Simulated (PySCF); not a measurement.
# C3H8BFS: core binding energies at several levels of theory, part 3 of 4

PySCF 2.14.0. Atoms count from 0.

**7. Core holes by ΔSCF: HF, X2C**

Job settings and geometry (Å):

```
{"job": {"kind": "xps", "xc": "HF"}, "charge": 0, "multiplicity": 1}
F      2.728560     0.629744    -0.389714
C      1.861739    -0.308745     0.063970
S      0.514990    -0.584660    -1.113477
B     -1.022657    -1.084566     0.305045
C     -1.181319     0.519147     0.497705
C     -0.494240     0.926378    -0.798473
H      2.369386    -1.280080     0.176157
H      1.438725     0.006809     1.029779
H     -0.507137    -1.786450     1.155751
H     -1.834364    -1.628536    -0.419415
H     -2.214020     0.893423     0.569820
H     -0.636102     0.911390     1.370768
H     -1.181632     0.971971    -1.655885
H      0.145154     1.822962    -0.814857
```

Method: delta-SCF UKS HF, pcX-2 on the ionised atom, pcseg-1 elsewhere, spin-free X2C.

Standard output:

```text
ground state, core basis on atom 0 (F), 159 functions
  cycle   1  E = -640.82024778  |g| = 6.70e-01
  cycle   2  E = -640.91815737  |g| = 3.85e-01
  cycle   3  E = -640.94513545  |g| = 6.57e-02
  cycle   4  E = -640.94675699  |g| = 2.03e-02
  cycle   5  E = -640.94688103  |g| = 4.91e-03
  cycle   6  E = -640.94689516  |g| = 1.42e-03
  cycle   7  E = -640.94689670  |g| = 4.66e-04
  E(ground) = -640.94689670 Eh
hole in F 1s of atom 0
  cycle   1  E = -614.61009304  |g| = 2.56e+00
  cycle   2  E = -615.27513634  |g| = 1.17e+00
  cycle   3  E = -615.50394284  |g| = 8.64e-02
  cycle   4  E = -615.50612298  |g| = 1.94e-02
  cycle   5  E = -615.50638880  |g| = 9.14e-03
  cycle   6  E = -615.50645767  |g| = 2.81e-03
  cycle   7  E = -615.50646500  |g| = 9.11e-04
  cycle   8  E = -615.50646584  |g| = 4.06e-04
  E(ion) = -615.50646584 Eh   <S^2> = 0.7617   hole on atom = 1.000   binding energy = 692.269 eV
ground state, core basis on atom 1 (C), 159 functions
  cycle   1  E = -640.89737111  |g| = 5.76e-02
  cycle   2  E = -640.89770079  |g| = 3.40e-02
  cycle   3  E = -640.89787587  |g| = 2.94e-03
  cycle   4  E = -640.89787834  |g| = 5.66e-04
  cycle   5  E = -640.89787851  |g| = 1.82e-04
  E(ground) = -640.89787851 Eh
hole in C 1s of atom 1
  cycle   1  E = -629.52733647  |g| = 1.49e+00
  cycle   2  E = -629.82293782  |g| = 8.86e-01
  cycle   3  E = -630.07662422  |g| = 1.53e-01
  cycle   4  E = -630.08627832  |g| = 4.45e-02
  cycle   5  E = -630.08744446  |g| = 2.07e-02
  cycle   6  E = -630.08818248  |g| = 1.31e-02
  cycle   7  E = -630.08867964  |g| = 6.71e-03
  cycle   8  E = -630.08882920  |g| = 2.89e-03
  cycle   9  E = -630.08885362  |g| = 1.26e-03
  cycle  10  E = -630.08885742  |g| = 6.78e-04
  cycle  11  E = -630.08885857  |g| = 3.40e-04
  E(ion) = -630.08885857 Eh   <S^2> = 0.8108   hole on atom = 1.000   binding energy = 294.128 eV
ground state, core basis on atom 2 (S), 170 functions
  cycle   1  E = -641.03355726  |g| = 9.97e-02
  cycle   2  E = -641.03384516  |g| = 1.06e-02
  cycle   3  E = -641.03386597  |g| = 4.02e-03
  cycle   4  E = -641.03387034  |g| = 1.20e-03
  cycle   5  E = -641.03387114  |g| = 3.99e-04
  E(ground) = -641.03387114 Eh
hole in S 1s of atom 2
  cycle   1  E = -548.74953617  |g| = 5.05e+00
  cycle   2  E = -549.76415453  |g| = 1.17e+00
  cycle   3  E = -549.92892806  |g| = 1.63e-01
  cycle   4  E = -549.93801605  |g| = 3.94e-02
  cycle   5  E = -549.93867079  |g| = 8.77e-03
  cycle   6  E = -549.93873267  |g| = 3.92e-03
  cycle   7  E = -549.93875408  |g| = 1.88e-03
  cycle   8  E = -549.93876167  |g| = 1.08e-03
  cycle   9  E = -549.93876479  |g| = 5.29e-04
  cycle  10  E = -549.93876570  |g| = 1.57e-04
  E(ion) = -549.93876570 Eh   <S^2> = 0.7548   hole on atom = 1.000   binding energy = 2478.824 eV
hole in S 2p of atom 2
  cycle   1  E = -634.35554001  |g| = 1.50e+00
  cycle   2  E = -634.70664003  |g| = 5.84e-01
  cycle   3  E = -634.78520818  |g| = 4.99e-02
  cycle   4  E = -634.78676460  |g| = 2.32e-02
  cycle   5  E = -634.78713556  |g| = 9.58e-03
  cycle   6  E = -634.78728080  |g| = 5.58e-03
  cycle   7  E = -634.78735612  |g| = 2.86e-03
  cycle   8  E = -634.78738064  |g| = 1.34e-03
  cycle   9  E = -634.78738555  |g| = 4.36e-04
  E(ion) = -634.78738555 Eh   <S^2> = 0.7684   hole on atom = 1.001   binding energy = 169.976 eV
  2p3/2 = 169.564 eV   2p1/2 = 170.748 eV
ground state, core basis on atom 3 (B), 159 functions
  cycle   1  E = -640.88582374  |g| = 2.45e-02
  cycle   2  E = -640.88591883  |g| = 4.76e-03
  cycle   3  E = -640.88592723  |g| = 2.01e-03
  cycle   4  E = -640.88592881  |g| = 6.67e-04
  cycle   5  E = -640.88592911  |g| = 2.36e-04
  E(ground) = -640.88592911 Eh
hole in B 1s of atom 3
  cycle   1  E = -633.30692310  |g| = 1.16e+00
  cycle   2  E = -633.57157901  |g| = 5.80e-01
  cycle   3  E = -633.72083006  |g| = 1.24e-01
  cycle   4  E = -633.72932327  |g| = 2.47e-02
  cycle   5  E = -633.73001565  |g| = 1.49e-02
  cycle   6  E = -633.73054795  |g| = 1.08e-02
  cycle   7  E = -633.73109081  |g| = 7.48e-03
  cycle   8  E = -633.73144120  |g| = 5.59e-03
  cycle   9  E = -633.73168016  |g| = 4.28e-03
  cycle  10  E = -633.73190382  |g| = 1.95e-03
  cycle  11  E = -633.73194295  |g| = 5.98e-04
  cycle  12  E = -633.73194373  |g| = 3.05e-04
  E(ion) = -633.73194373 Eh   <S^2> = 0.8808   hole on atom = 1.000   binding energy = 194.670 eV
ground state, core basis on atom 4 (C), 159 functions
  cycle   1  E = -640.89310386  |g| = 2.69e-02
  cycle   2  E = -640.89319127  |g| = 3.95e-03
  cycle   3  E = -640.89319626  |g| = 1.71e-03
  cycle   4  E = -640.89319717  |g| = 4.30e-04
  E(ground) = -640.89319717 Eh
hole in C 1s of atom 4
  cycle   1  E = -629.67957461  |g| = 1.50e+00
  cycle   2  E = -630.02825859  |g| = 7.85e-01
  cycle   3  E = -630.23455464  |g| = 1.08e-01
  cycle   4  E = -630.23960573  |g| = 2.13e-02
  cycle   5  E = -630.24017323  |g| = 1.35e-02
  cycle   6  E = -630.24053375  |g| = 7.01e-03
  cycle   7  E = -630.24065518  |g| = 2.27e-03
  cycle   8  E = -630.24066506  |g| = 8.89e-04
  cycle   9  E = -630.24066631  |g| = 4.01e-04
  E(ion) = -630.24066631 Eh   <S^2> = 0.7858   hole on atom = 1.000   binding energy = 289.870 eV
ground state, core basis on atom 5 (C), 159 functions
  cycle   1  E = -640.89542872  |g| = 2.75e-02
  cycle   2  E = -640.89551501  |g| = 4.82e-03
  cycle   3  E = -640.89552043  |g| = 2.11e-03
  cycle   4  E = -640.89552161  |g| = 3.35e-04
  E(ground) = -640.89552161 Eh
hole in C 1s of atom 5
  cycle   1  E = -629.60598429  |g| = 1.50e+00
  cycle   2  E = -629.89233870  |g| = 9.03e-01
  cycle   3  E = -630.17099178  |g| = 1.31e-01
  cycle   4  E = -630.17921642  |g| = 2.77e-02
  cycle   5  E = -630.18014329  |g| = 1.76e-02
  cycle   6  E = -630.18079551  |g| = 1.18e-02
  cycle   7  E = -630.18124430  |g| = 6.21e-03
  cycle   8  E = -630.18139326  |g| = 3.06e-03
  cycle   9  E = -630.18142852  |g| = 1.66e-03
  cycle  10  E = -630.18143953  |g| = 7.95e-04
  cycle  11  E = -630.18144191  |g| = 3.31e-04
  E(ion) = -630.18144191 Eh   <S^2> = 0.8205   hole on atom = 1.000   binding energy = 291.545 eV
```

Wall time 22 s (1 thread of Intel Xeon 6975P-C, shared host); peak memory 0.72 GiB.

The holes in one table. −ε is the ground-state orbital energy:

```
     hole  stands for                                      environment  ΔSCF (eV; 2p as the shell's mean)  −ε (eV)   ⟨S²⟩
F1s on F0          F0                        fluorine on an sp3 carbon                             692.27    716.7  0.762
C1s on C1          C1                        sp3 CH2 bonded to F and S                             294.13    309.4  0.811
S1s on S2          S2    sulfur bonded to 2 C, B, in a 4-membered ring                            2478.82   2511.2  0.755
S2p on S2          S2    sulfur bonded to 2 C, B, in a 4-membered ring                             169.96    181.7  0.768
B1s on B3          B3  boron bonded to C, S, 2 H, in a 4-membered ring                  194.67 (doubtful)    206.2  0.881
C1s on C4          C4                              sp3 CH2 bonded to B                             289.87    305.1  0.786
C1s on C5          C5                              sp3 CH2 bonded to S                             291.54    307.2  0.821
```

Doubtful: the ion did not converge, its hole moved, or its ⟨S²⟩ is well above 0.75.

With the spin-orbit splitting: S2 2p3/2 169.56, 2p1/2 170.75 eV. The table gives each 2p level as the mean over the whole 2p shell (two parts 2p3/2, one part 2p1/2), which differs a little from the single hole in the log.

**8. Core holes by ΔSCF: SCAN, X2C**

Same as in step 7 but for these lines:

```diff
@@ -1,2 +1,2 @@
-{"job": {"kind": "xps", "xc": "HF"}, "charge": 0, "multiplicity": 1}
+{"job": {"kind": "xps", "basis": "pcX-1"}, "charge": 0, "multiplicity": 1}
 F      2.728560     0.629744    -0.389714
```

Method: delta-SCF UKS SCAN, pcX-1 on the ionised atom, pcseg-1 elsewhere, spin-free X2C.

Standard output:

```text
ground state, core basis on atom 0 (F), 138 functions
  cycle   1  E = -642.85236152  |g| = 6.43e-01
  cycle   2  E = -642.72261877  |g| = 1.04e+00
  cycle   3  E = -642.93542544  |g| = 1.05e-01
  cycle   4  E = -642.93779713  |g| = 4.37e-02
  cycle   5  E = -642.93828094  |g| = 9.99e-03
  cycle   6  E = -642.93830744  |g| = 2.75e-03
  cycle   7  E = -642.93830892  |g| = 1.03e-03
  cycle   8  E = -642.93830814  |g| = 2.94e-04
  E(ground) = -642.95794321 Eh
hole in F 1s of atom 0
  cycle   1  E = -616.57818826  |g| = 2.57e+00
  cycle   2  E = -614.90374666  |g| = 2.56e+00
  cycle   3  E = -616.61158354  |g| = 1.13e+00
  cycle   4  E = -617.39448217  |g| = 3.57e-01
  cycle   5  E = -617.44490728  |g| = 1.36e-01
  cycle   6  E = -617.45237486  |g| = 7.12e-02
  cycle   7  E = -617.45515519  |g| = 6.28e-03
  cycle   8  E = -617.45517263  |g| = 3.62e-03
  cycle   9  E = -617.45518038  |g| = 1.14e-03
  cycle  10  E = -617.45518200  |g| = 3.29e-04
  E(ion) = -617.48110066 Eh   <S^2> = 0.7569   hole on atom = 1.000   binding energy = 693.260 eV
ground state, core basis on atom 1 (C), 138 functions
  cycle   1  E = -642.94101910  |g| = 4.33e-02
  cycle   2  E = -642.94069653  |g| = 5.66e-02
  cycle   3  E = -642.94132942  |g| = 7.38e-03
  cycle   4  E = -642.94133835  |g| = 3.23e-03
  cycle   5  E = -642.94134342  |g| = 6.27e-04
  cycle   6  E = -642.94134408  |g| = 1.61e-04
  E(ground) = -642.95878513 Eh
hole in C 1s of atom 1
  cycle   1  E = -631.56980046  |g| = 1.50e+00
  cycle   2  E = -627.03802083  |g| = 2.98e+00
  cycle   3  E = -631.54309463  |g| = 1.04e+00
  cycle   4  E = -632.04454235  |g| = 4.74e-01
  cycle   5  E = -632.12152848  |g| = 1.76e-01
  cycle   6  E = -632.13221058  |g| = 5.93e-02
  cycle   7  E = -632.13383632  |g| = 1.37e-02
  cycle   8  E = -632.13393521  |g| = 8.03e-03
  cycle   9  E = -632.13397941  |g| = 2.91e-03
  cycle  10  E = -632.13398706  |g| = 1.58e-03
  cycle  11  E = -632.13398904  |g| = 9.09e-04
  cycle  12  E = -632.13399007  |g| = 3.85e-04
  E(ion) = -632.15332081 Eh   <S^2> = 0.7780   hole on atom = 1.000   binding energy = 294.032 eV
ground state, core basis on atom 2 (S), 150 functions
  cycle   1  E = -643.08695188  |g| = 2.63e-01
  cycle   2  E = -643.08634193  |g| = 6.96e-02
  cycle   3  E = -643.08535497  |g| = 9.41e-02
  cycle   4  E = -643.08765606  |g| = 5.13e-03
  cycle   5  E = -643.08765843  |g| = 2.87e-03
  cycle   6  E = -643.08765966  |g| = 4.98e-04
  E(ground) = -643.08998480 Eh
hole in S 1s of atom 2
  cycle   1  E = -550.80479858  |g| = 5.08e+00
  cycle   2  E = -550.65697160  |g| = 2.36e+00
  cycle   3  E = -550.89096212  |g| = 1.42e+00
  cycle   4  E = -551.97292595  |g| = 3.43e-01
  cycle   5  E = -552.01090299  |g| = 1.93e-01
  cycle   6  E = -552.02657409  |g| = 4.01e-02
  cycle   7  E = -552.02702982  |g| = 2.05e-02
  cycle   8  E = -552.02722620  |g| = 4.57e-03
  cycle   9  E = -552.02723261  |g| = 2.61e-03
  cycle  10  E = -552.02723628  |g| = 3.96e-04
  E(ion) = -552.02240547 Eh   <S^2> = 0.7515   hole on atom = 1.000   binding energy = 2478.075 eV
hole in S 2p of atom 2
  cycle   1  E = -636.36152895  |g| = 1.52e+00
  cycle   2  E = -635.95194328  |g| = 1.50e+00
  cycle   3  E = -636.68674151  |g| = 4.86e-01
  cycle   4  E = -636.79817339  |g| = 1.74e-01
  cycle   5  E = -636.80487806  |g| = 9.12e-02
  cycle   6  E = -636.80832583  |g| = 1.80e-02
  cycle   7  E = -636.80845607  |g| = 8.53e-03
  cycle   8  E = -636.80849282  |g| = 1.26e-03
  cycle   9  E = -636.80849322  |g| = 1.00e-03
  cycle  10  E = -636.80849356  |g| = 3.95e-04
  E(ion) = -636.81928207 Eh   <S^2> = 0.7537   hole on atom = 1.001   binding energy = 170.635 eV
  2p3/2 = 170.375 eV   2p1/2 = 171.613 eV
ground state, core basis on atom 3 (B), 138 functions
  cycle   1  E = -642.93954222  |g| = 4.72e-02
  cycle   2  E = -642.93883657  |g| = 6.48e-02
  cycle   3  E = -642.94003563  |g| = 9.90e-03
  cycle   4  E = -642.94005628  |g| = 4.36e-03
  cycle   5  E = -642.94005920  |g| = 8.90e-04
  cycle   6  E = -642.94006077  |g| = 3.00e-04
  E(ground) = -642.95953126 Eh
hole in B 1s of atom 3
  cycle   1  E = -635.36374777  |g| = 1.17e+00
  cycle   2  E = -634.22809503  |g| = 1.73e+00
  cycle   3  E = -635.66582494  |g| = 4.32e-01
  cycle   4  E = -635.74281455  |g| = 2.65e-01
  cycle   5  E = -635.78431852  |g| = 6.35e-02
  cycle   6  E = -635.78636021  |g| = 2.56e-02
  cycle   7  E = -635.78671255  |g| = 1.18e-02
  cycle   8  E = -635.78680309  |g| = 6.09e-03
  cycle   9  E = -635.78683320  |g| = 3.33e-03
  cycle  10  E = -635.78684940  |g| = 1.96e-03
  cycle  11  E = -635.78685675  |g| = 7.21e-04
  cycle  12  E = -635.78685649  |g| = 3.20e-04
  E(ion) = -635.80753796 Eh   <S^2> = 0.7970   hole on atom = 1.000   binding energy = 194.616 eV
ground state, core basis on atom 4 (C), 138 functions
  cycle   1  E = -642.94197429  |g| = 2.89e-02
  cycle   2  E = -642.94184139  |g| = 3.42e-02
  cycle   3  E = -642.94212090  |g| = 4.73e-03
  cycle   4  E = -642.94212271  |g| = 3.56e-03
  cycle   5  E = -642.94212454  |g| = 3.81e-04
  E(ground) = -642.95976492 Eh
hole in C 1s of atom 4
  cycle   1  E = -631.71761311  |g| = 1.51e+00
  cycle   2  E = -631.02732559  |g| = 1.81e+00
  cycle   3  E = -632.22441555  |g| = 3.58e-01
  cycle   4  E = -632.26391105  |g| = 1.72e-01
  cycle   5  E = -632.28101164  |g| = 5.60e-02
  cycle   6  E = -632.28272778  |g| = 1.07e-02
  cycle   7  E = -632.28277878  |g| = 5.61e-03
  cycle   8  E = -632.28279554  |g| = 1.93e-03
  cycle   9  E = -632.28279841  |g| = 1.23e-03
  cycle  10  E = -632.28279915  |g| = 5.03e-04
  cycle  11  E = -632.28280069  |g| = 1.39e-04
  E(ion) = -632.30022782 Eh   <S^2> = 0.7681   hole on atom = 1.000   binding energy = 290.061 eV
ground state, core basis on atom 5 (C), 138 functions
  cycle   1  E = -642.94138623  |g| = 4.55e-02
  cycle   2  E = -642.94095558  |g| = 5.99e-02
  cycle   3  E = -642.94182925  |g| = 6.18e-03
  cycle   4  E = -642.94183291  |g| = 4.78e-03
  cycle   5  E = -642.94184060  |g| = 7.95e-04
  cycle   6  E = -642.94184249  |g| = 1.91e-04
  E(ground) = -642.95951147 Eh
hole in C 1s of atom 5
  cycle   1  E = -631.64539457  |g| = 1.51e+00
  cycle   2  E = -630.50178964  |g| = 2.06e+00
  cycle   3  E = -632.12874354  |g| = 4.39e-01
  cycle   4  E = -632.20152226  |g| = 1.88e-01
  cycle   5  E = -632.21888870  |g| = 6.79e-02
  cycle   6  E = -632.22119345  |g| = 1.38e-02
  cycle   7  E = -632.22131941  |g| = 5.31e-03
  cycle   8  E = -632.22134727  |g| = 3.76e-03
  cycle   9  E = -632.22135915  |g| = 1.87e-03
  cycle  10  E = -632.22136284  |g| = 9.13e-04
  cycle  11  E = -632.22136322  |g| = 3.06e-04
  E(ion) = -632.23975858 Eh   <S^2> = 0.7807   hole on atom = 1.000   binding energy = 291.699 eV
```

Run time: 28 s. Hardware: 1 thread of Intel Xeon 6975P-C, shared host; peak memory 0.51 GiB.

The holes in one table. −ε is the ground-state orbital energy:

```
     hole  stands for                                      environment  ΔSCF (eV; 2p as the shell's mean)  −ε (eV)   ⟨S²⟩
F1s on F0          F0                        fluorine on an sp3 carbon                             693.26    666.8  0.757
C1s on C1          C1                        sp3 CH2 bonded to F and S                             294.03    277.1  0.778
S1s on S2          S2    sulfur bonded to 2 C, B, in a 4-membered ring                            2478.08   2416.1  0.751
S2p on S2          S2    sulfur bonded to 2 C, B, in a 4-membered ring                             170.79    159.3  0.754
B1s on B3          B3  boron bonded to C, S, 2 H, in a 4-membered ring                             194.62    179.2  0.797
C1s on C4          C4                              sp3 CH2 bonded to B                             290.06    273.1  0.768
C1s on C5          C5                              sp3 CH2 bonded to S                             291.70    275.0  0.781
```

With the spin-orbit splitting: S2 2p3/2 170.37, 2p1/2 171.61 eV. The table gives each 2p level as the mean over the whole 2p shell (two parts 2p3/2, one part 2p1/2), which differs a little from the single hole in the log.

(Continued in part 4 of 4.)
